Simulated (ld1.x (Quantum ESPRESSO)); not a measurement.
# Nd: generating and testing a TM potential, part 2 of 2

Aim: build the potential from the settings below, then test how well it stands in for the atom: other configurations, scattering, ghost states and the plane-wave cutoff that it needs.

ld1.x (Quantum ESPRESSO) 7.5; LDA (PW92), scalar-relativistic. Earlier steps stand in the parts before.

## (3) Configuration tests

The input, Nd.test.in:

```
 &input
   title='Nd', zed=60., rel=1, dft='PW', iswitch=2,
   config='[Xe] 4f4 5d0 6s2 6p0'
 /
 &test
   file_pseudo='Nd.UPF', nconf=10,
   configts(1)='4f4 5s2 5p6 5d0 6s2 6p0',
   configts(2)='4f4 5s2 5p6 5d0 6s1 6p0',
   configts(3)='4f4 5s2 5p6 5d0 6s0 6p0',
   configts(4)='4f3 5s2 5p6 5d0 6s0 6p0',
   configts(5)='4f4 5s2 5p6 5d1 6s1 6p0',
   configts(6)='4f4 5s2 5p6 5d0 6s1.5 6p0',
   configts(7)='4f4 5s2 5p6 5d0.5 6s1.5 6p0',
   configts(8)='4f4 5s2 5p5 5d0 6s2 6p0',
   configts(9)='4f4 5s2 5p6 5d0 6s2 6p0', lsdts(9)=1,
   configts(10)='4f4 5s2 5p6 5d0 6s1 6p0', lsdts(10)=1
 /
```

Run with:

```sh
$ ld1.x < Nd.test.in > Nd.test.out
```

Nd.test.out, the pseudopotential blocks, each with the warnings that came before it:

```text
     Warning: n=3, l=1 expected 1 nodes, found 0
     ---------------------- Testing the pseudopotential ----------------------

     Nd
     scalar relativistic calculation

     atomic number is 60.00   valence charge is 14.00
     dft =PW   lsd =0 sic =0 latt =0  beta=0.20 tr2=1.0E-14
     mesh =1257 r(mesh) = 100.04854 xmin = -7.00 dx = 0.01250

     n l     nl             e AE (Ry)        e PS (Ry)    De AE-PS (Ry)
     4 3     4F   1( 4.00)       -0.14255       -0.14254       -0.00000
     1 0     5S   1( 2.00)       -2.98235       -2.98237        0.00001
     2 1     5P   1( 6.00)       -1.62902       -1.62903        0.00001
     3 2     5D   1( 0.00)       -0.15111       -0.15111        0.00000
     2 0     6S   1( 2.00)       -0.26713       -0.26250       -0.00463
     3 1     6P   1( 0.00)       -0.09388       -0.09388        0.00000

     eps = 1.0E-15  iter = 12

     Etot =  -19234.194584 Ry,   -9617.097292 Ha, -261694.548980 eV
     Etotps =  -112.044972 Ry,     -56.022486 Ha,   -1524.449507 eV

     Ekin =      90.450576 Ry,      45.225288 Ha,    1230.642781 eV
     Encl =    -237.641678 Ry,    -118.820839 Ha,   -3233.279745 eV
     Ehrt =      99.361957 Ry,      49.680978 Ha,    1351.888288 eV
     Ecxc =     -13.384604 Ry,      -6.692302 Ha,    -182.106808 eV
     Epseu=     -50.831223 Ry,     -25.415612 Ha,    -691.594023 eV

     ---------------------- End of pseudopotential test ----------------------

     ---------------------- Testing the pseudopotential ----------------------

     Nd
     scalar relativistic calculation

     atomic number is 60.00   valence charge is 14.00
     dft =PW   lsd =0 sic =0 latt =0  beta=0.20 tr2=1.0E-14
     mesh =1257 r(mesh) = 100.04854 xmin = -7.00 dx = 0.01250

     n l     nl             e AE (Ry)        e PS (Ry)    De AE-PS (Ry)
     4 3     4F   1( 4.00)       -0.58186       -0.57784       -0.00402
     1 0     5S   1( 2.00)       -3.42683       -3.42228       -0.00454
     2 1     5P   1( 6.00)       -2.07189       -2.06772       -0.00417
     3 2     5D   1( 0.00)       -0.55350       -0.55057       -0.00293
     2 0     6S   1( 1.00)       -0.62104       -0.61277       -0.00827  !
     3 1     6P   1( 0.00)       -0.39523       -0.11857       -0.27666  !

     eps = 6.2E-15  iter = 12

     Etot =  -19233.754247 Ry,   -9616.877123 Ha, -261688.557883 eV
     Etotps =  -111.610840 Ry,     -55.805420 Ha,   -1518.542838 eV
     dEtot_ae =       0.440338 Ry
     dEtot_ps =       0.434132 Ry,   Delta E=       0.006205 Ry

     Ekin =      90.733790 Ry,      45.366895 Ha,    1234.496099 eV
     Encl =    -231.508549 Ry,    -115.754274 Ha,   -3149.834270 eV
     Ehrt =      93.502160 Ry,      46.751080 Ha,    1272.161693 eV
     Ecxc =     -13.101646 Ry,      -6.550823 Ha,    -178.256977 eV
     Epseu=     -51.236595 Ry,     -25.618297 Ha,    -697.109382 eV

     ---------------------- End of pseudopotential test ----------------------

     ---------------------- Testing the pseudopotential ----------------------

     Nd
     scalar relativistic calculation

     atomic number is 60.00   valence charge is 14.00
     dft =PW   lsd =0 sic =0 latt =0  beta=0.20 tr2=1.0E-14
     mesh =1257 r(mesh) = 100.04854 xmin = -7.00 dx = 0.01250

     n l     nl             e AE (Ry)        e PS (Ry)    De AE-PS (Ry)
     4 3     4F   1( 4.00)       -1.09207       -1.08265       -0.00942  !
     1 0     5S   1( 2.00)       -3.94323       -3.93265       -0.01058  !
     2 1     5P   1( 6.00)       -2.58370       -2.57410       -0.00960  !
     3 2     5D   1( 0.00)       -1.00767       -1.00066       -0.00700  !
     2 0     6S   1( 0.00)       -0.98535       -0.97120       -0.01415  !
     3 1     6P   1( 0.00)       -0.69814       -0.69412       -0.00402

     eps = 2.5E-15  iter = 12

     Etot =  -19232.946895 Ry,   -9616.473447 Ha, -261677.573301 eV
     Etotps =  -110.813996 Ry,     -55.406998 Ha,   -1507.701222 eV
     dEtot_ae =       1.247689 Ry
     dEtot_ps =       1.230976 Ry,   Delta E=       0.016713 Ry

     Ekin =      91.027263 Ry,      45.513632 Ha,    1238.489011 eV
     Encl =    -224.378410 Ry,    -112.189205 Ha,   -3052.823786 eV
     Ehrt =      87.153216 Ry,      43.576608 Ha,    1185.779908 eV
     Ecxc =     -12.812717 Ry,      -6.406358 Ha,    -174.325893 eV
     Epseu=     -51.803348 Ry,     -25.901674 Ha,    -704.820461 eV

     ---------------------- End of pseudopotential test ----------------------

     ---------------------- Testing the pseudopotential ----------------------

     Nd
     scalar relativistic calculation

     atomic number is 60.00   valence charge is 14.00
     dft =PW   lsd =0 sic =0 latt =0  beta=0.20 tr2=1.0E-14
     mesh =1257 r(mesh) = 100.04854 xmin = -7.00 dx = 0.01250

     n l     nl             e AE (Ry)        e PS (Ry)    De AE-PS (Ry)
     4 3     4F   1( 3.00)       -2.28713       -2.27016       -0.01697  !
     1 0     5S   1( 2.00)       -4.97482       -4.97181       -0.00300
     2 1     5P   1( 6.00)       -3.54546       -3.53665       -0.00881  !
     3 2     5D   1( 0.00)       -1.78458       -1.77175       -0.01283  !
     2 0     6S   1( 0.00)       -1.56808       -1.54546       -0.02262  !
     3 1     6P   1( 0.00)       -1.20089       -1.19595       -0.00494

     eps = 8.0E-16  iter = 10

     Etot =  -19231.274015 Ry,   -9615.637007 Ha, -261654.812609 eV
     Etotps =  -109.155110 Ry,     -54.577555 Ha,   -1485.130934 eV
     dEtot_ae =       2.920569 Ry
     dEtot_ps =       2.889862 Ry,   Delta E=       0.030708 Ry

     Ekin =      77.594607 Ry,      38.797303 Ha,    1055.728407 eV
     Encl =    -208.155830 Ry,    -104.077915 Ha,   -2832.104343 eV
     Ehrt =      74.812547 Ry,      37.406273 Ha,    1017.876551 eV
     Ecxc =     -11.695980 Ry,      -5.847990 Ha,    -159.131919 eV
     Epseu=     -41.710453 Ry,     -20.855227 Ha,    -567.499630 eV

     ---------------------- End of pseudopotential test ----------------------

     ---------------------- Testing the pseudopotential ----------------------

     Nd
     scalar relativistic calculation

     atomic number is 60.00   valence charge is 14.00
     dft =PW   lsd =0 sic =0 latt =0  beta=0.20 tr2=1.0E-14
     mesh =1257 r(mesh) = 100.04854 xmin = -7.00 dx = 0.01250

     n l     nl             e AE (Ry)        e PS (Ry)    De AE-PS (Ry)
     4 3     4F   1( 4.00)       -0.06315       -0.06204       -0.00111
     1 0     5S   1( 2.00)       -2.89552       -2.89343       -0.00209
     2 1     5P   1( 6.00)       -1.54688       -1.54429       -0.00259
     3 2     5D   1( 1.00)       -0.10369       -0.10199       -0.00169
     2 0     6S   1( 1.00)       -0.23862       -0.23357       -0.00505  !
     3 1     6P   1( 0.00)       -0.08070       -0.08070        0.00000

     eps = 1.4E-15  iter = 24

     Etot =  -19234.068266 Ry,   -9617.034133 Ha, -261692.830330 eV
     Etotps =  -111.922474 Ry,     -55.961237 Ha,   -1522.782840 eV
     dEtot_ae =       0.126318 Ry
     dEtot_ps =       0.122498 Ry,   Delta E=       0.003821 Ry

     Ekin =      90.402719 Ry,      45.201360 Ha,    1229.991653 eV
     Encl =    -238.901798 Ry,    -119.450899 Ha,   -3250.424555 eV
     Ehrt =     100.471219 Ry,      50.235610 Ha,    1366.980579 eV
     Ecxc =     -13.493990 Ry,      -6.746995 Ha,    -183.595080 eV
     Epseu=     -50.400625 Ry,     -25.200313 Ha,    -685.735437 eV

     ---------------------- End of pseudopotential test ----------------------

     ---------------------- Testing the pseudopotential ----------------------

     Nd
     scalar relativistic calculation

     atomic number is 60.00   valence charge is 14.00
     dft =PW   lsd =0 sic =0 latt =0  beta=0.20 tr2=1.0E-14
     mesh =1257 r(mesh) = 100.04854 xmin = -7.00 dx = 0.01250

     n l     nl             e AE (Ry)        e PS (Ry)    De AE-PS (Ry)
     4 3     4F   1( 4.00)       -0.35182       -0.34992       -0.00190
     1 0     5S   1( 2.00)       -3.19414       -3.19200       -0.00214
     2 1     5P   1( 6.00)       -1.84032       -1.83835       -0.00197
     3 2     5D   1( 0.00)       -0.34360       -0.34223       -0.00137
     2 0     6S   1( 1.50)       -0.43871       -0.43237       -0.00633  !
     3 1     6P   1( 0.00)       -0.23866       -0.23866        0.00000

     eps = 9.9E-15  iter = 15

     Etot =  -19234.018734 Ry,   -9617.009367 Ha, -261692.156422 eV
     Etotps =  -111.871784 Ry,     -55.935892 Ha,   -1522.093161 eV
     dEtot_ae =       0.175850 Ry
     dEtot_ps =       0.173188 Ry,   Delta E=       0.002662 Ry

     Ekin =      90.595267 Ry,      45.297634 Ha,    1232.611404 eV
     Encl =    -234.721383 Ry,    -117.360692 Ha,   -3193.547108 eV
     Ehrt =      96.519469 Ry,      48.259734 Ha,    1313.214275 eV
     Ecxc =     -13.247549 Ry,      -6.623775 Ha,    -180.242087 eV
     Epseu=     -51.017588 Ry,     -25.508794 Ha,    -694.129646 eV

     ---------------------- End of pseudopotential test ----------------------

     ---------------------- Testing the pseudopotential ----------------------

     Nd
     scalar relativistic calculation

     atomic number is 60.00   valence charge is 14.00
     dft =PW   lsd =0 sic =0 latt =0  beta=0.20 tr2=1.0E-14
     mesh =1257 r(mesh) = 100.04854 xmin = -7.00 dx = 0.01250

     n l     nl             e AE (Ry)        e PS (Ry)    De AE-PS (Ry)
     4 3     4F   1( 4.00)       -0.09804       -0.09727       -0.00077
     1 0     5S   1( 2.00)       -2.93411       -2.93280       -0.00131
     2 1     5P   1( 6.00)       -1.58343       -1.58187       -0.00155
     3 2     5D   1( 0.50)       -0.12425       -0.12321       -0.00104
     2 0     6S   1( 1.50)       -0.25112       -0.24622       -0.00491
     3 1     6P   1( 0.00)       -0.08603       -0.08603        0.00000

     eps = 3.6E-15  iter = 15

     Etot =  -19234.133773 Ry,   -9617.066886 Ha, -261693.721595 eV
     Etotps =  -111.986237 Ry,     -55.993118 Ha,   -1523.650373 eV
     dEtot_ae =       0.060812 Ry
     dEtot_ps =       0.058735 Ry,   Delta E=       0.002076 Ry

     Ekin =      90.431989 Ry,      45.215994 Ha,    1230.389884 eV
     Encl =    -238.347408 Ry,    -119.173704 Ha,   -3242.881694 eV
     Ehrt =      99.979152 Ry,      49.989576 Ha,    1360.285667 eV
     Ecxc =     -13.444730 Ry,      -6.722365 Ha,    -182.924868 eV
     Epseu=     -50.605240 Ry,     -25.302620 Ha,    -688.519362 eV

     ---------------------- End of pseudopotential test ----------------------

     ---------------------- Testing the pseudopotential ----------------------

     Nd
     scalar relativistic calculation

     atomic number is 60.00   valence charge is 14.00
     dft =PW   lsd =0 sic =0 latt =0  beta=0.20 tr2=1.0E-14
     mesh =1257 r(mesh) = 100.04854 xmin = -7.00 dx = 0.01250

     n l     nl             e AE (Ry)        e PS (Ry)    De AE-PS (Ry)
     4 3     4F   1( 4.00)       -0.91043       -0.91507        0.00464
     1 0     5S   1( 2.00)       -3.74218       -3.74307        0.00089
     2 1     5P   1( 5.00)       -2.35665       -2.35810        0.00145
     3 2     5D   1( 0.00)       -0.73450       -0.73509        0.00059
     2 0     6S   1( 2.00)       -0.72176       -0.71304       -0.00871  !
     3 1     6P   1( 0.00)       -0.46246       -0.46254        0.00008

     eps = 6.8E-15  iter = 14

     Etot =  -19232.213468 Ry,   -9616.106734 Ha, -261667.594516 eV
     Etotps =  -110.061614 Ry,     -55.030807 Ha,   -1497.464550 eV
     dEtot_ae =       1.981117 Ry
     dEtot_ps =       1.983358 Ry,   Delta E=      -0.002241 Ry

     Ekin =      92.446807 Ry,      46.223404 Ha,    1257.802891 eV
     Encl =    -226.361202 Ry,    -113.180601 Ha,   -3079.801051 eV
     Ehrt =      89.616802 Ry,      44.808401 Ha,    1219.298701 eV
     Ecxc =     -12.630906 Ry,      -6.315453 Ha,    -171.852227 eV
     Epseu=     -53.133115 Ry,     -26.566558 Ha,    -722.912863 eV

     ---------------------- End of pseudopotential test ----------------------

     ---------------------- Testing the pseudopotential ----------------------

     Nd
     scalar relativistic calculation

     atomic number is 60.00   valence charge is 14.00
     dft =PW   lsd =1 sic =0 latt =0  beta=0.20 tr2=1.0E-14
     mesh =1257 r(mesh) = 100.04854 xmin = -7.00 dx = 0.01250

     n l     nl             e AE (Ry)        e PS (Ry)    De AE-PS (Ry)
     4 3     4F   1( 4.00)       -0.19871       -0.28712        0.08841  !
     1 0     5S   1( 1.00)       -3.02750       -3.04522        0.01772  !
     2 1     5P   1( 3.00)       -1.66444       -1.67048        0.00604  !
     3 2     5D   1( 0.00)       -0.16366       -0.16129       -0.00237
     2 0     6S   1( 1.00)       -0.27237       -0.26827       -0.00410
     3 1     6P   1( 0.00)       -0.09618       -0.09618        0.00000
     4 3     4F   2( 0.00)       -0.02599       -0.00780       -0.01819  !
     1 0     5S   2( 1.00)       -2.89934       -2.80388       -0.09546  !
     2 1     5P   2( 3.00)       -1.56513       -1.51418       -0.05095  !
     3 2     5D   2( 0.00)       -0.13068       -0.12637       -0.00431
     2 0     6S   2( 1.00)       -0.25854       -0.24902       -0.00951  !
     3 1     6P   2( 0.00)       -0.09057       -0.09057        0.00000

     eps = 7.0E-15  iter = 15

     Etot =  -19234.369113 Ry,   -9617.184557 Ha, -261696.923572 eV
     Etotps =  -112.582379 Ry,     -56.291190 Ha,   -1531.761301 eV
     dEtot_ae =      -0.174529 Ry
     dEtot_ps =      -0.537407 Ry,   Delta E=       0.362878 Ry

     Ekin =      93.755259 Ry,      46.877630 Ha,    1275.605289 eV
     Encl =    -238.449739 Ry,    -119.224870 Ha,   -3244.273975 eV
     Ehrt =      99.904723 Ry,      49.952362 Ha,    1359.273009 eV
     Ecxc =     -14.029890 Ry,      -7.014945 Ha,    -190.886381 eV
     Epseu=     -53.762733 Ry,     -26.881366 Ha,    -731.479244 eV

     ---------------------- End of pseudopotential test ----------------------

     ---------------------- Testing the pseudopotential ----------------------

     Nd
     scalar relativistic calculation

     atomic number is 60.00   valence charge is 14.00
     dft =PW   lsd =1 sic =0 latt =0  beta=0.20 tr2=1.0E-14
     mesh =1257 r(mesh) = 100.04854 xmin = -7.00 dx = 0.01250

     n l     nl             e AE (Ry)        e PS (Ry)    De AE-PS (Ry)
     4 3     4F   1( 4.00)       -0.64138       -0.72578        0.08440  !
     1 0     5S   1( 1.00)       -3.47270       -3.48436        0.01167  !
     2 1     5P   1( 3.00)       -2.10889       -2.10867       -0.00022
     3 2     5D   1( 0.00)       -0.57866       -0.57051       -0.00815  !
     2 0     6S   1( 1.00)       -0.64479       -0.63532       -0.00948  !
     3 1     6P   1( 0.00)       -0.41298       -0.12389       -0.28908  !
     4 3     4F   2( 0.00)       -0.46116       -0.18272       -0.27844  !
     1 0     5S   2( 1.00)       -3.33956       -3.23707       -0.10249  !
     2 1     5P   2( 3.00)       -2.00084       -1.94309       -0.05775  !
     3 2     5D   2( 0.00)       -0.50533       -0.49457       -0.01076  !
     2 0     6S   2( 0.00)       -0.57539       -0.55890       -0.01649  !
     3 1     6P   2( 0.00)       -0.35830       -0.35830        0.00000

     eps = 8.6E-16  iter = 14

     Etot =  -19233.951827 Ry,   -9616.975913 Ha, -261691.246100 eV
     Etotps =  -112.177854 Ry,     -56.088927 Ha,   -1526.257452 eV
     dEtot_ae =       0.242757 Ry
     dEtot_ps =      -0.132881 Ry,   Delta E=       0.375639 Ry

     Ekin =      93.776007 Ry,      46.888004 Ha,    1275.887577 eV
     Encl =    -232.326724 Ry,    -116.163362 Ha,   -3160.966107 eV
     Ehrt =      94.079957 Ry,      47.039979 Ha,    1280.023028 eV
     Ecxc =     -13.772078 Ry,      -6.886039 Ha,    -187.378671 eV
     Epseu=     -53.935016 Ry,     -26.967508 Ha,    -733.823279 eV

     ---------------------- End of pseudopotential test ----------------------
```

Excitation and ionisation energies from 4f4 5s2 5p6 5d0 6s2 6p0, with the error of the potential. Spin-polarised rows fill open shells by Hund's rule and count from the unpolarised reference.

```tsv
valence configuration	charge	ΔE all-electron (eV)	error AE − PS (meV)
4f4 5s2 5p6 5d0 6s1 6p0	+1	5.991	+84
4f4 5s2 5p6 5d0 6s0 6p0	+2	16.976	+227
4f3 5s2 5p6 5d0 6s0 6p0	+3	39.736	+418
4f4 5s2 5p6 5d1 6s1 6p0	0	1.719	+52
4f4 5s2 5p6 5d0 6s1.5 6p0	+0.5	2.393	+36
4f4 5s2 5p6 5d0.5 6s1.5 6p0	0	0.827	+28
4f4 5s2 5p5 5d0 6s2 6p0	+1	26.954	-30
4f4 5s2 5p6 5d0 6s2 6p0 (spin-polarised)	0	-2.375	+4937
4f4 5s2 5p6 5d0 6s1 6p0 (spin-polarised)	+1	3.303	+5111
```

## (4) Scattering by logarithmic derivatives

Taken from the files of the generation run. The phase is arctan(r·u′/u) with u = r·R, unwrapped, with energies in Ry. A pole is an energy at which the radial function vanishes at the test radius. The pseudo phase is shifted by a multiple of π to meet the all-electron one at the reference energy. Levels narrower than the energy grid can be missing from the poles. The last column is the largest difference on the grid between −1 and +1 Ry.

| channel | radius (bohr) | reference (Ry) | poles AE | poles PS | window around the reference with phases within 0.05 rad (Ry) | largest difference near zero (rad) |
| --- | --- | --- | --- | --- | --- | --- |
| s | 3.53 | -2.98 | -2.96, 1.31 | -2.96, 1.39 | below -0.3 | 0.066 |
| p | 3.53 | -1.63 | -1.56, 2.24 | -1.56, 2.25 | below 4.6 | 0.005 |
| d | 3.53 | -0.15 | 0.31, 3.96 | 0.31, 3.89 | below 1.9 | 0.001 |
| f | 3.53 | -0.14 | -0.12, 2.41 | -0.12, 2.56 | below 0.9 | 0.088 |

Phases (rad) along the scan:

| E (Ry) | f AE | f PS | p AE | p PS |
| --- | --- | --- | --- | --- |
| -5.00 | 1.449 | 1.449 | 1.437 | 1.437 |
| -4.48 | 1.443 | 1.443 | 1.428 | 1.428 |
| -3.96 | 1.435 | 1.435 | 1.417 | 1.417 |
| -3.44 | 1.427 | 1.427 | 1.403 | 1.403 |
| -2.92 | 1.416 | 1.416 | 1.383 | 1.383 |
| -2.40 | 1.403 | 1.403 | 1.349 | 1.349 |
| -1.88 | 1.385 | 1.385 | 1.226 | 1.226 |
| -1.36 | 1.359 | 1.360 | -1.732 | -1.732 |
| -0.84 | 1.319 | 1.319 | -1.847 | -1.847 |
| -0.32 | 1.206 | 1.207 | -1.998 | -1.998 |
| 0.20 | -1.927 | -1.924 | -2.513 | -2.511 |
| 0.72 | -2.294 | -2.270 | -4.050 | -4.047 |
| 1.24 | -3.882 | -3.780 | -4.505 | -4.504 |
| 1.76 | -4.521 | -4.486 | -4.643 | -4.642 |
| 2.28 | -4.686 | -4.659 | -4.717 | -4.716 |
| 2.80 | -4.785 | -4.751 | -4.774 | -4.773 |
| 3.32 | -4.899 | -4.833 | -4.836 | -4.834 |
| 3.84 | -5.203 | -4.958 | -4.932 | -4.928 |
| 4.36 | -7.040 | -5.377 | -5.187 | -5.171 |
| 4.88 | -7.624 | -7.172 | -6.649 | -6.573 |

## (5) Cutoff and ghost test in a Bessel basis

This step uses the generator's waves and projectors in a separate script. Basis: spherical Bessel functions vanishing at 20 bohr, q² up to the cutoff; potential fixed at the reference.

All-electron valence levels (Ry): 5s -2.9823, 6s -0.2671, 5p -1.6290, 6p -0.0939, 5d -0.1511, 4f -0.1426. The lowest levels of each channel (Ry) by cutoff; the last column sums, over occupied levels, occupation times the distance from the level at 400 Ry. A positive value at high cutoff is not a bound level.

| cutoff (Ry) | s #1 | s #2 | p #1 | p #2 | d #1 | f #1 | Σ f·Δε (mRy) |
| --- | --- | --- | --- | --- | --- | --- | --- |
| 8 | -2.6014 | -0.2132 | -1.5482 | -0.0876 | -0.1352 | 0.0917 | 2282.9 |
| 15 | -2.8947 | -0.2493 | -1.5719 | -0.0894 | -0.1509 | 0.0917 | 1482.0 |
| 25 | -2.9614 | -0.2596 | -1.6198 | -0.0930 | -0.1511 | 0.0917 | 1040.5 |
| 35 | -2.9674 | -0.2603 | -1.6269 | -0.0936 | -0.1511 | 0.0917 | 984.1 |
| 50 | -2.9808 | -0.2623 | -1.6278 | -0.0936 | -0.1511 | 0.0917 | 948.3 |
| 70 | -2.9816 | -0.2624 | -1.6289 | -0.0938 | -0.1511 | 0.0916 | 939.0 |
| 100 | -2.9823 | -0.2625 | -1.6290 | -0.0938 | -0.1511 | -0.0673 | 301.5 |
| 120 | -2.9823 | -0.2625 | -1.6290 | -0.0938 | -0.1511 | -0.1303 | 49.3 |
| 140 | -2.9824 | -0.2625 | -1.6290 | -0.0938 | -0.1511 | -0.1407 | 7.5 |
| 180 | -2.9824 | -0.2625 | -1.6290 | -0.0938 | -0.1511 | -0.1423 | 1.2 |
| 200 | -2.9824 | -0.2625 | -1.6290 | -0.0938 | -0.1511 | -0.1423 | 0.9 |
| 260 | -2.9824 | -0.2625 | -1.6290 | -0.0938 | -0.1511 | -0.1426 | 0.0 |
| 400 | -2.9824 | -0.2625 | -1.6290 | -0.0938 | -0.1511 | -0.1426 | 0.0 |

The sum stays within 10 mRy from 140 Ry and within 1 mRy from 200 Ry. The sum leaves out empty levels, which can need more. Ghost test: no level below the all-electron spectrum of its channel (s, p, d, f tested).

## (6) Summary of results

What follows sums up all 2 parts.

| quantity | value |
| --- | --- |
| cutoffs for 10 and 1 mRy, occupied levels | 140 Ry and 200 Ry |
| bound ghosts | none found |
| largest miss of a reference level | 63 meV (6s) |
| largest test error (AE − PS), unpolarised tests | +418 meV, for 4f3 5s2 5p6 5d0 6s0 6p0 |
| largest phase difference near zero energy, channels read | 0.088 rad |

**Reading.** Already in the reference configuration the 6s level is off by 63 meV; it has no partial wave or projector of its own. By total energies transferability is poor: the largest error is 418 meV on 39.7 eV, for 4f3 5s2 5p6 5d0 6s0 6p0. The spin-polarised tests miss by far more, up to 5111 meV (4f4 5s2 5p6 5d0 6s1 6p0). It counts as very hard, with 140 Ry needed at the looser tolerance. The slowest occupied level is 4f: taken alone it needs 160 Ry to come within 1 mRy, against 60 Ry for 5s. No bound ghost shows below the valence levels. Of the channels read, f scatters worst near zero energy, by up to 0.09 rad. All of this concerns the isolated atom, not yet a solid.

The calculation behind this took 3.9 s of wall time on one thread of AMD EPYC 9R45. The machine was shared with other jobs, which can slow a run.
